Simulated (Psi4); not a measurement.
**[SiF5]− (SMILES F[Si-](F)(F)(F)F): M06-2X/pcseg-2 (density fitting, sweep point 3)**

Aim: the vertical ionisation energy of [SiF5]− at M06-2X/pcseg-2 (density fitting, sweep point 3), from 2 runs. 

The calculation is run with Psi4 1.11.

### 1 The system as given

[SiF5]− has 6 atoms, charge -1, and is taken as a singlet. As SMILES, `F[Si-](F)(F)(F)F`. The coordinates come from a PBE0-D4/def2-TZVPD relaxation.

Bond lengths: F1–Si2 1.669 Å, Si2–F3 1.628 Å, Si2–F4 1.628 Å, Si2–F5 1.669 Å, Si2–F6 1.627 Å. Angles: F1–Si2–F3 90.0°, F1–Si2–F4 90.0°, F1–Si2–F5 180.0°, F1–Si2–F6 90.0°, F3–Si2–F4 120.0°, F3–Si2–F5 90.0°, F3–Si2–F6 120.0°, F4–Si2–F5 90.0°, F4–Si2–F6 120.0°, F5–Si2–F6 90.0°.

### 2 A single-point energy at M06-2X/pcseg-2 (density fitting, sweep point 3)

input.inp reads:

```
memory 1.6 GB

molecule geom {
  -1 1
  F     -0.716900    -1.106000     1.023500
  Si     0.000000     0.000000     0.000000
  F     -1.466700     0.583500    -0.396400
  F      0.651500    -1.218400    -0.860200
  F      0.716500     1.105800    -1.024000
  F      0.815500     0.635100     1.257000
  symmetry c1
}

set {
  basis                pcseg-2
  puream               true
  scf_type             df
  dft_radial_points    99
  dft_spherical_points 590
}

result, w = energy('m06-2x', return_wfn=True)
```

Command:

```console
psi4 -i input.inp -o input.out -n 1
```

input.out:

```text
[...]
  Running in c1 symmetry.
[...]
  Nuclear repulsion =  371.609766715428236
[...]
  Multiplicity = 1
[...]
  Nalpha       = 30
  Nbeta        = 30
[...]
    Number of basis functions: 184
[...]
   @DF-RKS iter   1:  -789.00079210543709   -9.78025e-01   4.07612e-03 DIIS/ADIIS
[...]
   @DF-RKS iter   7:  -789.17287765299102   -3.76751e-07   7.09819e-07 DIIS
[...]
    Orbital Energies [Eh]
    ---------------------
    Doubly Occupied:
       1A    -66.901315     2A    -25.032407     3A    -25.032370
       4A    -25.032361     5A    -24.998029     6A    -24.998027
       7A     -5.438701     8A     -3.754558     9A     -3.754554
      10A     -3.752197    11A     -1.161166    12A     -1.128709
      13A     -1.128690    14A     -1.096571    15A     -1.080671
      16A     -0.483431    17A     -0.410306    18A     -0.410300
      19A     -0.402649    20A     -0.369000    21A     -0.368983
      22A     -0.347555    23A     -0.347526    24A     -0.320921
      25A     -0.318543    26A     -0.298608    27A     -0.289119
      28A     -0.289111    29A     -0.269142    30A     -0.269094
[...]
  @DF-RKS Final Energy:  -789.17287765299102
   => Energetics <=
    Nuclear Repulsion Energy =            371.6097667154282362
    One-Electron Energy =               -1853.5724058831176535
    Two-Electron Energy =                 728.0084819692592646
    DFT Exchange-Correlation Energy =     -35.2187204545610086
    Empirical Dispersion Energy =           0.0000000000000000
    VV10 Nonlocal Energy =                  0.0000000000000000
    Total Energy =                       -789.1728776529910192
[...]
 Multipole Moments:
 ------------------------------------------------------------------------------------
     Multipole            Electronic (a.u.)      Nuclear  (a.u.)        Total (a.u.)
 ------------------------------------------------------------------------------------
 L = 1.  Multiply by 2.5417464519 to convert [e a0] to [Debye]
 Dipole X            :          0.0000501            0.0000218            0.0000719
 Dipole Y            :          0.0000057           -0.0000000            0.0000057
 Dipole Z            :          0.0000658            0.0000218            0.0000876
 Magnitude           :                                                    0.0001135
[...]
```

Wall time 27 s (1 thread of Intel Xeon 6975P-C (Granite Rapids), shared host); peak memory 1.2 GiB.

### 3 Doublet neutral SiF5, same level

calc.dat reads:

```
memory 1.6 GB

molecule geom {
  0 2
  F     -0.716900    -1.106000     1.023500
  Si     0.000000     0.000000     0.000000
  F     -1.466700     0.583500    -0.396400
  F      0.651500    -1.218400    -0.860200
  F      0.716500     1.105800    -1.024000
  F      0.815500     0.635100     1.257000
  symmetry c1
}

set reference uks
set puream true
set scf_type df
set dft_radial_points 99
set dft_spherical_points 590
set maxiter 100

e_tot, wfn = energy("m06-2x/pcseg-2", return_wfn=True)
print_variables()
```

Command:

```console
psi4 -i calc.dat -o calc.out -n 1
```

calc.out:

```text
[...]
  Running in c1 symmetry.
[...]
  Nuclear repulsion =  371.609766715428236
[...]
  Multiplicity = 2
[...]
  Nalpha       = 30
  Nbeta        = 29
[...]
    Number of basis functions: 184
[...]
   @DF-UKS iter   1:  -788.78006107740850   -7.57294e-01   2.76119e-03 ADIIS/DIIS
[...]
   @DF-UKS iter  11:  -788.85958170880167   -3.32222e-07   7.42998e-07 DIIS
[...]
   @S^2 Observed:                7.604571086E-01
[...]
    Orbital Energies [Eh]
    ---------------------
    Alpha Occupied:
       1A    -67.166210     2A    -25.330654     3A    -25.327276
       4A    -25.327249     5A    -25.323986     6A    -25.249517
       7A     -5.703771     8A     -4.019436     9A     -4.018443
      10A     -4.018432    11A     -1.447771    12A     -1.412458
      13A     -1.411409    14A     -1.392669    15A     -1.343131
      16A     -0.755304    17A     -0.694704    18A     -0.688325
      19A     -0.673031    20A     -0.664056    21A     -0.641657
      22A     -0.618046    23A     -0.616274    24A     -0.602241
      25A     -0.598914    26A     -0.588607    27A     -0.584158
      28A     -0.573892    29A     -0.545965    30A     -0.524514
    Alpha Virtual:
[...]
  @DF-UKS Final Energy:  -788.85958170880167
   => Energetics <=
    Nuclear Repulsion Energy =            371.6097667154282362
    One-Electron Energy =               -1837.4907947443355170
    Two-Electron Energy =                 712.0166788976836187
    DFT Exchange-Correlation Energy =     -34.9952325775780935
    Empirical Dispersion Energy =           0.0000000000000000
    VV10 Nonlocal Energy =                  0.0000000000000000
    Total Energy =                       -788.8595817088016702
[...]
 Multipole Moments:
 ------------------------------------------------------------------------------------
     Multipole            Electronic (a.u.)      Nuclear  (a.u.)        Total (a.u.)
 ------------------------------------------------------------------------------------
 L = 1.  Multiply by 2.5417464519 to convert [e a0] to [Debye]
 Dipole X            :         -0.2196504            0.0000218           -0.2196286
 Dipole Y            :         -0.1350871           -0.0000000           -0.1350871
 Dipole Z            :         -0.2998086            0.0000218           -0.2997868
 Magnitude           :                                                    0.3954205
[...]
```

Wall time 54 s (1 thread of Intel Xeon 6975P-C (Granite Rapids), shared host); peak memory 1.2 GiB.

### 4 What came out

At M06-2X/pcseg-2 (density fitting, sweep point 3):

```
                                                              quantity          value
                                         singlet [SiF5]−: total energy  -789.17288 Eh
                                          singlet [SiF5]−: HOMO energy       -7.32 eV
                                          singlet [SiF5]−: LUMO energy        7.50 eV
singlet [SiF5]−: HOMO–LUMO gap (to an unbound level, set by the basis)       14.82 eV
                                    doublet neutral SiF5: total energy  -788.85958 Eh
                                   doublet neutral SiF5: dipole moment         1.01 D
              doublet neutral SiF5: HOMO energy (highest over α and β)      -13.26 eV
               doublet neutral SiF5: LUMO energy (lowest over α and β)       -9.83 eV
                                            doublet neutral SiF5: ⟨S²⟩          0.760
                   vertical detachment energy (to the doublet neutral)       8.525 eV
```

The vertical ionisation energy comes to 8.53 eV (823 kJ/mol). The negative HOMO energy of the first species, 7.32 eV, lies 1.20 eV below that difference.
